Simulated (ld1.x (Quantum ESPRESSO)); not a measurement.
**A TM potential for Fe, from input to tests**

Task: generate the file, and judge it by its errors in other configurations, its logarithmic derivatives, its ghosts and its cutoff.

Method: ld1.x (Quantum ESPRESSO) 7.5, PBEsol, scalar-relativistic.

## 1. The design

Typed settings, in words:

```json
{
 "element": "iron (Fe, Z = 26)",
 "type": "norm-conserving Troullier–Martins (Kleinman–Bylander form)",
 "frozen core": "[Ar]",
 "valence charge": "8",
 "reference configuration": "3d6 4s2 4p0",
 "partial waves": "4s (bound): rc 2.45 bohr; 4p (bound, empty): rc 3.35 bohr; 3d (bound): rc 0.95 bohr",
 "local potential": "all-electron potential smoothed inside 3.25 bohr (lloc = -1)",
 "core correction": "not asked for"
}
```

The nodes and maxima of the atom's own shells, from an earlier all-electron run, set the scale for the radii.

All-electron outer shells of the reference configuration (PBEsol, scalar-relativistic, ld1.x):

```json
{"shell": "3s", "level (eV)": "-93.77", "outermost node (bohr)": "0.33", "outermost maximum (bohr)": "0.70"}
{"shell": "3p", "level (eV)": "-59.92", "outermost node (bohr)": "0.30", "outermost maximum (bohr)": "0.72"}
{"shell": "3d", "level (eV)": "-7.53", "outermost node (bohr)": "–", "outermost maximum (bohr)": "0.71"}
{"shell": "4s", "level (eV)": "-5.31", "outermost node (bohr)": "1.00", "outermost maximum (bohr)": "2.41"}
{"shell": "4p", "level (eV)": "-1.30", "outermost node (bohr)": "1.10", "outermost maximum (bohr)": "3.29"}
```

## 2. Generating the potential

The input, Fe.in:

```
 &input
   title='Fe', zed=26., rel=1, dft='PBESOL', iswitch=3,
   config='[Ar] 3d6 4s2 4p0',
   nld=3, rlderiv=3.65, eminld=-3.0, emaxld=5.0, deld=0.02
 /
 &inputp
   pseudotype=2, tm=.true., lloc=-1, rcloc=3.25,
   nlcc=.false.,
   file_pseudopw='Fe.UPF', file_wfcaegen='ae.wfc', file_wfcncgen='nc.wfc', file_beta='beta', file_chi='chi'
 /
3
4S  1  0   2.00   0.00  2.45  2.45  0.0
4P  2  1   0.00   0.00  3.35  3.35  0.0
3D  3  2   6.00   0.00  0.95  0.95  0.0
 &test
   configts(1)='3d6 4s2 4p0'
 /
```

Started as:

```
$ ld1.x < Fe.in > Fe.out
```

What the program wrote to Fe.out (without the banner and most projector matrices):

```text
     Program LD1 v.7.5
     --------------------------- All-electron run ----------------------------

     Fe
     scalar relativistic calculation

     atomic number is 26.00
     dft =PBESOL   lsd =0 sic =0 latt =0  beta=0.20 tr2=1.0E-14
     Exchange-correlation= PBESOL
                           (   1   4  10   8   0   0   0)
     mesh =1191 r(mesh) = 101.18024 a.u. xmin = -7.00 dx = 0.01250
     1 Ry =  13.60569312 eV, c = 137.03599908

     n l     nl                  e(Ry)          e(Ha)          e(eV)
     1 0     1S 1( 2.00)      -513.8799      -256.9400     -6991.6928
     2 0     2S 1( 2.00)       -60.1837       -30.0918      -818.8409
     2 1     2P 1( 6.00)       -51.3016       -25.6508      -697.9943
     3 0     3S 1( 2.00)        -6.8917        -3.4458       -93.7661
     3 1     3P 1( 6.00)        -4.4043        -2.2022       -59.9241
     3 2     3D 1( 6.00)        -0.5534        -0.2767        -7.5291
     4 0     4S 1( 2.00)        -0.3903        -0.1952        -5.3104
     4 1     4P 1( 0.00)        -0.0955        -0.0477        -1.2992

     final scf error:  3.2E-15 reached in  33 iterations

     Etot =   -2542.526533 Ry,   -1271.263267 Ha,  -34592.835771 eV

     Ekin =    2572.635545 Ry,    1286.317773 Ha,   35002.489744 eV
     Encl =   -6082.404145 Ry,   -3041.202072 Ha,  -82755.324243 eV
     Eh   =    1075.906622 Ry,     537.953311 Ha,   14638.455326 eV
     Exc  =    -108.664556 Ry,     -54.332278 Ha,   -1478.456598 eV

     normalization and overlap integrals

     s(1S/1S) =  1.000000  <r> =   0.0585  <r2> =    0.0046  r(max) =   0.0385
     s(2S/2S) =  1.000000  <r> =   0.2672  <r2> =    0.0843  r(max) =   0.2213
     s(2P/2P) =  1.000000  <r> =   0.2357  <r2> =    0.0683  r(max) =   0.1790
     s(3S/3S) =  1.000000  <r> =   0.8113  <r2> =    0.7603  r(max) =   0.6990
     s(3P/3P) =  1.000000  <r> =   0.8582  <r2> =    0.8698  r(max) =   0.7167
     s(3D/3D) =  1.000000  <r> =   1.1413  <r2> =    1.7660  r(max) =   0.7078
     s(4S/4S) =  1.000000  <r> =   2.9755  <r2> =   10.3099  r(max) =   2.4095
     s(4P/4P) =  1.000000  <r> =   4.4149  <r2> =   23.5862  r(max) =   3.2933

     ------------------------ End of All-electron run ------------------------

     --------------------- Generating NC pseudopotential ---------------------

      Generating local potential from pseudized AE potential:
      Matching radius rcloc =   3.2500

      Local pseudo, rcloc= 3.212 Estimated cut-off energy=     2.35 Ry

      Wfc   4S  rcut= 2.440  Using Troullier-Martins method

      Wfc   4P  rcut= 3.377  Using Troullier-Martins method

      Wfc   3D  rcut= 0.944  Using Troullier-Martins method

     ------------------- End of pseudopotential generation -------------------

     [... the all-electron block is printed once more ...]


     Computing logarithmic derivative in   3.66260
     Message from routine run_pseudo:
     Warning: convergence not achieved
     Computing logarithmic derivative in   3.66260
     Computing the partial wave expansion
     R is outside the sphere for l=    0 j= 0.00
     R is outside the sphere for l=    1 j= 0.00
     R is outside the sphere for l=    2 j= 0.00

     ---------------------- Testing the pseudopotential ----------------------

     Fe
     scalar relativistic calculation

     atomic number is 26.00   valence charge is  8.00
     dft =PBESOL   lsd =0 sic =0 latt =0  beta=0.20 tr2=1.0E-14
     mesh =1191 r(mesh) = 101.18024 xmin = -7.00 dx = 0.01250

     n l     nl             e AE (Ry)        e PS (Ry)    De AE-PS (Ry)
     3 2     3D   1( 6.00)       -0.55338       -0.55336       -0.00003
     1 0     4S   1( 2.00)       -0.39031       -0.39031        0.00000
     2 1     4P   1( 0.00)       -0.09549       -0.09549        0.00000

     eps = 1.9E-11  iter =201

     Etot =   -2542.526533 Ry,   -1271.263267 Ha,  -34592.835771 eV
     Etotps =   -41.730642 Ry,     -20.865321 Ha,    -567.774315 eV

     Ekin =      79.394158 Ry,      39.697079 Ha,    1080.212551 eV
     Encl =     -82.360981 Ry,     -41.180491 Ha,   -1120.578233 eV
     Ehrt =      40.048227 Ry,      20.024113 Ha,     544.883884 eV
     Ecxc =      -7.942208 Ry,      -3.971104 Ha,    -108.059238 eV
     Epseu=     -70.869839 Ry,     -35.434919 Ha,    -964.233280 eV

     ---------------------- End of pseudopotential test ----------------------
```

Wall time 3.1 s (1 thread of Neoverse-V1, shared host). This counts the later configuration tests of the new file too.

All-electron and pseudo partial waves u(r) = r·R(r), from the program's wave files:

```
r (bohr)    4s AE   4s PS
   0.168   0.1633  0.0230
   0.335  -0.0274  0.0478
   0.503  -0.2402  0.0767
   0.670  -0.2615  0.1116
   0.838  -0.1545  0.1550
   1.005   0.0005  0.2084
   1.172   0.1575  0.2722
   1.340   0.2962  0.3450
   1.508   0.4084  0.4211
   1.675   0.4934  0.4925
   1.842   0.5546  0.5518
   2.010   0.5956  0.5944
   2.178   0.6195  0.6193
   2.345   0.6295  0.6295
   2.512   0.6284  0.6284
   2.680   0.6186  0.6186
   2.848   0.6020  0.6020
   3.015   0.5806  0.5806
   3.182   0.5556  0.5556
   3.350   0.5280  0.5280
   3.518   0.4988  0.4988
   3.685   0.4691  0.4691
   3.852   0.4392  0.4392
   4.020   0.4095  0.4095
   4.188   0.3805  0.3805
   4.355   0.3528  0.3528
```

## 3. Transferability test

The input, Fe.test.in:

```
 &input
   title='Fe', zed=26., rel=1, dft='PBESOL', iswitch=2,
   config='[Ar] 3d6 4s2 4p0'
 /
 &test
   file_pseudo='Fe.UPF', nconf=8,
   configts(1)='3d6 4s2 4p0',
   configts(2)='3d6 4s1 4p0',
   configts(3)='3d6 4s0 4p0',
   configts(4)='3d5 4s0 4p0',
   configts(5)='3d5 4s2 4p1',
   configts(6)='3d7 4s1 4p0',
   configts(7)='3d7 4s0 4p0',
   configts(8)='3d6 4s1 4p1'
 /
```

Started as:

```
$ ld1.x < Fe.test.in > Fe.test.out
```

Fe.test.out, the pseudopotential blocks, each with the warnings that came before it:

```text
     Warning: convergence not achieved
     ---------------------- Testing the pseudopotential ----------------------

     Fe
     scalar relativistic calculation

     atomic number is 26.00   valence charge is  8.00
     dft =PBESOL   lsd =0 sic =0 latt =0  beta=0.20 tr2=1.0E-14
     mesh =1191 r(mesh) = 101.18024 xmin = -7.00 dx = 0.01250

     n l     nl             e AE (Ry)        e PS (Ry)    De AE-PS (Ry)
     3 2     3D   1( 6.00)       -0.55338       -0.55336       -0.00003
     1 0     4S   1( 2.00)       -0.39031       -0.39031        0.00000
     2 1     4P   1( 0.00)       -0.09549       -0.09549        0.00000

     eps = 4.3E-12  iter =201

     Etot =   -2542.526533 Ry,   -1271.263267 Ha,  -34592.835771 eV
     Etotps =   -41.730642 Ry,     -20.865321 Ha,    -567.774315 eV

     Ekin =      79.394158 Ry,      39.697079 Ha,    1080.212551 eV
     Encl =     -82.360981 Ry,     -41.180491 Ha,   -1120.578233 eV
     Ehrt =      40.048227 Ry,      20.024113 Ha,     544.883885 eV
     Ecxc =      -7.942208 Ry,      -3.971104 Ha,    -108.059238 eV
     Epseu=     -70.869839 Ry,     -35.434919 Ha,    -964.233280 eV

     ---------------------- End of pseudopotential test ----------------------

     Warning: convergence not achieved
     ---------------------- Testing the pseudopotential ----------------------

     Fe
     scalar relativistic calculation

     atomic number is 26.00   valence charge is  8.00
     dft =PBESOL   lsd =0 sic =0 latt =0  beta=0.20 tr2=1.0E-14
     mesh =1191 r(mesh) = 101.18024 xmin = -7.00 dx = 0.01250

     n l     nl             e AE (Ry)        e PS (Ry)    De AE-PS (Ry)
     3 2     3D   1( 6.00)       -1.17477       -1.17092       -0.00385
     1 0     4S   1( 1.00)       -0.90596       -0.90684        0.00088
     2 1     4P   1( 0.00)       -0.53612       -0.53743        0.00131

     eps = 8.2E-12  iter =201

     Etot =   -2541.883795 Ry,   -1270.941898 Ha,  -34584.090870 eV
     Etotps =   -41.087361 Ry,     -20.543680 Ha,    -559.022020 eV
     dEtot_ae =       0.642738 Ry
     dEtot_ps =       0.643282 Ry,   Delta E=      -0.000544 Ry

     Ekin =      80.246954 Ry,      40.123477 Ha,    1091.815434 eV
     Encl =     -77.305606 Ry,     -38.652803 Ha,   -1051.796346 eV
     Ehrt =      35.455483 Ry,      17.727741 Ha,     482.396416 eV
     Ecxc =      -7.574590 Ry,      -3.787295 Ha,    -103.057553 eV
     Epseu=     -71.909602 Ry,     -35.954801 Ha,    -978.379972 eV

     ---------------------- End of pseudopotential test ----------------------

     Warning: n=3, l=2 expected 0 nodes, found 1
     ---------------------- Testing the pseudopotential ----------------------

     Fe
     scalar relativistic calculation

     atomic number is 26.00   valence charge is  8.00
     dft =PBESOL   lsd =0 sic =0 latt =0  beta=0.20 tr2=1.0E-14
     mesh =1191 r(mesh) = 101.18024 xmin = -7.00 dx = 0.01250

     n l     nl             e AE (Ry)        e PS (Ry)    De AE-PS (Ry)
     3 2     3D   1( 6.00)       -1.88776       -1.87618       -0.01158  !
     1 0     4S   1( 0.00)       -1.46946       -1.46486       -0.00461
     2 1     4P   1( 0.00)       -1.03466       -1.03423       -0.00043

     eps = 5.6E-15  iter = 10

     Etot =   -2540.699320 Ry,   -1270.349660 Ha,  -34567.975261 eV
     Etotps =   -39.903390 Ry,     -19.951695 Ha,    -542.913273 eV
     dEtot_ae =       1.827214 Ry
     dEtot_ps =       1.827253 Ry,   Delta E=      -0.000039 Ry

     Ekin =      81.438577 Ry,      40.719289 Ha,    1108.028288 eV
     Encl =     -71.494227 Ry,     -35.747113 Ha,    -972.728510 eV
     Ehrt =      30.830171 Ry,      15.415086 Ha,     419.465849 eV
     Ecxc =      -7.213478 Ry,      -3.606739 Ha,     -98.144364 eV
     Epseu=     -73.464433 Ry,     -36.732217 Ha,    -999.534535 eV

     ---------------------- End of pseudopotential test ----------------------

     ---------------------- Testing the pseudopotential ----------------------

     Fe
     scalar relativistic calculation

     atomic number is 26.00   valence charge is  8.00
     dft =PBESOL   lsd =0 sic =0 latt =0  beta=0.20 tr2=1.0E-14
     mesh =1191 r(mesh) = 101.18024 xmin = -7.00 dx = 0.01250

     n l     nl             e AE (Ry)        e PS (Ry)    De AE-PS (Ry)
     3 2     3D   1( 5.00)       -3.17346       -3.22858        0.05513  !
     1 0     4S   1( 0.00)       -2.27969       -2.26655       -0.01315  !
     2 1     4P   1( 0.00)       -1.75335       -1.75164       -0.00171

     eps = 2.0E-15  iter =  7

     Etot =   -2538.186606 Ry,   -1269.093303 Ha,  -34533.788044 eV
     Etotps =   -37.371719 Ry,     -18.685860 Ha,    -508.468143 eV
     dEtot_ae =       4.339928 Ry
     dEtot_ps =       4.358923 Ry,   Delta E=      -0.018995 Ry

     Ekin =      74.192480 Ry,      37.096240 Ha,    1009.440115 eV
     Encl =     -61.409176 Ry,     -30.704588 Ha,    -835.514408 eV
     Ehrt =      23.069685 Ry,      11.534842 Ha,     313.879048 eV
     Ecxc =      -6.111510 Ry,      -3.055755 Ha,     -83.151323 eV
     Epseu=     -67.113198 Ry,     -33.556599 Ha,    -913.121575 eV

     ---------------------- End of pseudopotential test ----------------------

     Warning: convergence not achieved
     ---------------------- Testing the pseudopotential ----------------------

     Fe
     scalar relativistic calculation

     atomic number is 26.00   valence charge is  8.00
     dft =PBESOL   lsd =0 sic =0 latt =0  beta=0.20 tr2=1.0E-14
     mesh =1191 r(mesh) = 101.18024 xmin = -7.00 dx = 0.01250

     n l     nl             e AE (Ry)        e PS (Ry)    De AE-PS (Ry)
     3 2     3D   1( 5.00)       -1.03734       -1.09743        0.06009  !
     1 0     4S   1( 2.00)       -0.55110       -0.54924       -0.00186
     2 1     4P   1( 1.00)       -0.19264       -0.19063       -0.00201

     eps = 5.8E-12  iter =201

     Etot =   -2541.881497 Ry,   -1270.940748 Ha,  -34584.059598 eV
     Etotps =   -41.057290 Ry,     -20.528645 Ha,    -558.612889 eV
     dEtot_ae =       0.645037 Ry
     dEtot_ps =       0.673352 Ry,   Delta E=      -0.028316 Ry

     Ekin =      72.901581 Ry,      36.450791 Ha,     991.876546 eV
     Encl =     -78.578084 Ry,     -39.289042 Ha,   -1069.109296 eV
     Ehrt =      36.515018 Ry,      18.257509 Ha,     496.812136 eV
     Ecxc =      -7.348769 Ry,      -3.674385 Ha,     -99.985097 eV
     Epseu=     -64.547037 Ry,     -32.273519 Ha,    -878.207178 eV

     ---------------------- End of pseudopotential test ----------------------

     Warning: convergence not achieved
     ---------------------- Testing the pseudopotential ----------------------

     Fe
     scalar relativistic calculation

     atomic number is 26.00   valence charge is  8.00
     dft =PBESOL   lsd =0 sic =0 latt =0  beta=0.20 tr2=1.0E-14
     mesh =1191 r(mesh) = 101.18024 xmin = -7.00 dx = 0.01250

     n l     nl             e AE (Ry)        e PS (Ry)    De AE-PS (Ry)
     3 2     3D   1( 7.00)       -0.28171       -0.26097       -0.02075  !
     1 0     4S   1( 1.00)       -0.31314       -0.32077        0.00764  !
     2 1     4P   1( 0.00)       -0.06039       -0.06446        0.00407

     eps = 1.3E-11  iter =201

     Etot =   -2542.585374 Ry,   -1271.292687 Ha,  -34593.636338 eV
     Etotps =   -41.772354 Ry,     -20.886177 Ha,    -568.341835 eV
     dEtot_ae =      -0.058841 Ry
     dEtot_ps =      -0.041712 Ry,   Delta E=      -0.017129 Ry

     Ekin =      83.840489 Ry,      41.920244 Ha,    1140.707961 eV
     Encl =     -84.468748 Ry,     -42.234374 Ha,   -1149.255857 eV
     Ehrt =      42.154324 Ry,      21.077162 Ha,     573.538800 eV
     Ecxc =      -8.303115 Ry,      -4.151557 Ha,    -112.969632 eV
     Epseu=     -74.995305 Ry,     -37.497653 Ha,   -1020.363108 eV

     ---------------------- End of pseudopotential test ----------------------

     ---------------------- Testing the pseudopotential ----------------------

     Fe
     scalar relativistic calculation

     atomic number is 26.00   valence charge is  8.00
     dft =PBESOL   lsd =0 sic =0 latt =0  beta=0.20 tr2=1.0E-14
     mesh =1191 r(mesh) = 101.18024 xmin = -7.00 dx = 0.01250

     n l     nl             e AE (Ry)        e PS (Ry)    De AE-PS (Ry)
     3 2     3D   1( 7.00)       -0.84291       -0.81102       -0.03189  !
     1 0     4S   1( 0.00)       -0.78389       -0.79353        0.00965  !
     2 1     4P   1( 0.00)       -0.44991       -0.45852        0.00860  !

     eps = 4.7E-16  iter =  9

     Etot =   -2542.041982 Ry,   -1271.020991 Ha,  -34586.243109 eV
     Etotps =   -41.219819 Ry,     -20.609910 Ha,    -560.824212 eV
     dEtot_ae =       0.484552 Ry
     dEtot_ps =       0.510823 Ry,   Delta E=      -0.026271 Ry

     Ekin =      85.398608 Ry,      42.699304 Ha,    1161.907254 eV
     Encl =     -79.860168 Ry,     -39.930084 Ha,   -1086.552942 eV
     Ehrt =      37.986483 Ry,      18.993242 Ha,     516.832436 eV
     Ecxc =      -8.041710 Ry,      -4.020855 Ha,    -109.413035 eV
     Epseu=     -76.703033 Ry,     -38.351516 Ha,   -1043.597925 eV

     ---------------------- End of pseudopotential test ----------------------

     Warning: convergence not achieved
     ---------------------- Testing the pseudopotential ----------------------

     Fe
     scalar relativistic calculation

     atomic number is 26.00   valence charge is  8.00
     dft =PBESOL   lsd =0 sic =0 latt =0  beta=0.20 tr2=1.0E-14
     mesh =1191 r(mesh) = 101.18024 xmin = -7.00 dx = 0.01250

     n l     nl             e AE (Ry)        e PS (Ry)    De AE-PS (Ry)
     3 2     3D   1( 6.00)       -0.67642       -0.67509       -0.00134
     1 0     4S   1( 1.00)       -0.46829       -0.46816       -0.00013
     2 1     4P   1( 1.00)       -0.15574       -0.15585        0.00011

     eps = 2.7E-11  iter =201

     Etot =   -2542.222653 Ry,   -1271.111327 Ha,  -34588.701273 eV
     Etotps =   -41.426812 Ry,     -20.713406 Ha,    -563.640496 eV
     dEtot_ae =       0.303880 Ry
     dEtot_ps =       0.303830 Ry,   Delta E=       0.000050 Ry

     Ekin =      80.111464 Ry,      40.055732 Ha,    1089.971996 eV
     Encl =     -81.329988 Ry,     -40.664994 Ha,   -1106.550856 eV
     Ehrt =      39.137309 Ry,      19.568654 Ha,     532.490212 eV
     Ecxc =      -7.838761 Ry,      -3.919380 Ha,    -106.651775 eV
     Epseu=     -71.506836 Ry,     -35.753418 Ha,    -972.900073 eV

     ---------------------- End of pseudopotential test ----------------------
```

Energies count from the reference configuration 3d6 4s2 4p0; the error is all-electron less pseudo. A star marks tests that logged a warning.

```csv
valence configuration,charge,ΔE all-electron (eV),error AE − PS (meV)
3d6 4s1 4p0 *,+1,8.745,-7.4
3d6 4s0 4p0 *,+2,24.861,-0.5
3d5 4s0 4p0,+3,59.048,-258
3d5 4s2 4p1 *,0,8.776,-385
3d7 4s1 4p0 *,0,-0.801,-233
3d7 4s0 4p0,+1,6.593,-357
3d6 4s1 4p1 *,0,4.134,+0.7
```

## 4. Logarithmic derivatives

Taken from the files of the generation run. The phase is arctan(r·u′/u) with u = r·R, unwrapped, with energies in Ry. A pole is an energy at which the radial function vanishes at the test radius. The pseudo phase is shifted by a multiple of π to meet the all-electron one at the reference energy. Levels narrower than the energy grid can be missing from the poles. The last column is the largest difference on the grid between −1 and +1 Ry.

| channel | radius (bohr) | reference (Ry) | poles AE | poles PS | window around the reference with phases within 0.05 rad (Ry) | largest difference near zero (rad) |
| --- | --- | --- | --- | --- | --- | --- |
| s | 3.66 | -0.39 | 0.05, 3.63 | 0.05, 3.43 | below 4.1 | 0.000 |
| p | 3.66 | -0.10 | 0.68, 4.34 | 0.67, 3.63 | below 1.6 | 0.006 |
| d | 3.66 | -0.55 | -0.53, 1.83 | -0.53, 2.12 | below 0.3 | 0.251 |

Phases (rad) along the scan:

```
E (Ry)    d AE    d PS    s AE    s PS
 -3.00   1.416   1.416   1.399   1.399
 -2.52   1.402   1.402   1.379   1.379
 -2.04   1.384   1.384   1.350   1.350
 -1.56   1.358   1.358   1.301   1.301
 -1.08   1.315   1.316   1.185   1.185
 -0.60   0.945   0.950   0.422   0.422
 -0.12  -1.948  -1.939  -1.463  -1.463
  0.36  -2.353  -2.280  -1.687  -1.687
  0.84  -4.012  -3.771  -1.849  -1.848
  1.32  -4.553  -4.477  -2.259  -2.263
  1.80  -4.706  -4.650  -3.925  -3.950
  2.28  -4.804  -4.739  -4.463  -4.476
  2.76  -4.931  -4.813  -4.604  -4.616
  3.24  -5.329  -4.911  -4.673  -4.689
  3.72  -7.221  -5.147  -4.721  -4.748
  4.20  -7.650  -6.554  -4.763  -4.830
  4.68  -7.761  -7.526  -4.809  -5.245
```

## 5. Plane-wave convergence, by spherical Bessel functions

A separate test, outside the generator: the pseudo-atom's Hamiltonian at the reference potential is diagonalised in spherical Bessel functions j_l(qr) that vanish at 20 bohr, with q² up to the cutoff.

All-electron valence levels (Ry): 4s -0.3903, 4p -0.0955, 3d -0.5534. The lowest levels of each channel (Ry) by cutoff; the last column sums, over occupied levels, occupation times the distance from the level at 400 Ry. A positive value at high cutoff is not a bound level.

```
cutoff (Ry)     s #1     p #1     d #1    f #1  Σ f·Δε (mRy)
          8  -0.3879  -0.0954   0.0601  0.1117        3685.5
         15  -0.3888  -0.0955   0.0600  0.1117        3683.3
         25  -0.3902  -0.0955   0.0600  0.1117        3680.0
         40  -0.3903  -0.0955   0.0597  0.1117        3678.1
         55  -0.3903  -0.0955   0.0590  0.1117        3674.2
         90  -0.3903  -0.0955  -0.0749  0.1117        2870.9
        120  -0.3903  -0.0955  -0.3837  0.1117        1017.8
        180  -0.3903  -0.0955  -0.5465  0.1117          41.2
        200  -0.3903  -0.0955  -0.5518  0.1117           8.9
        260  -0.3903  -0.0955  -0.5532  0.1117           1.1
        300  -0.3903  -0.0955  -0.5532  0.1117           0.7
        400  -0.3903  -0.0955  -0.5533  0.1117           0.0
```

The sum stays within 10 mRy from 200 Ry and within 1 mRy from 300 Ry. The sum leaves out empty levels, which can need more. Ghost test: no level below the all-electron spectrum of its channel (s, p, d, f tested).

## 6. Summary of results

| quantity | value |
| --- | --- |
| cutoffs for 10 and 1 mRy, occupied levels | 200 Ry and 300 Ry |
| bound ghosts | none found |
| largest test error (AE − PS) | -385 meV, for 3d5 4s2 4p1 (one of 6 tests with a warning) |
| largest phase difference near zero energy, channels read | 0.251 rad |

**Reading.** By total energies transferability is poor: the largest error is 385 meV on 8.8 eV, for 3d5 4s2 4p1. By its cutoff, 200 Ry for the looser tolerance, it is very hard. The slowest occupied level is 3d: taken alone it needs 230 Ry to come within 1 mRy, against 18 Ry for 4s. No bound ghost shows below the valence levels. Of the channels read, d scatters worst near zero energy, by up to 0.25 rad. All of this concerns the isolated atom, not yet a solid.
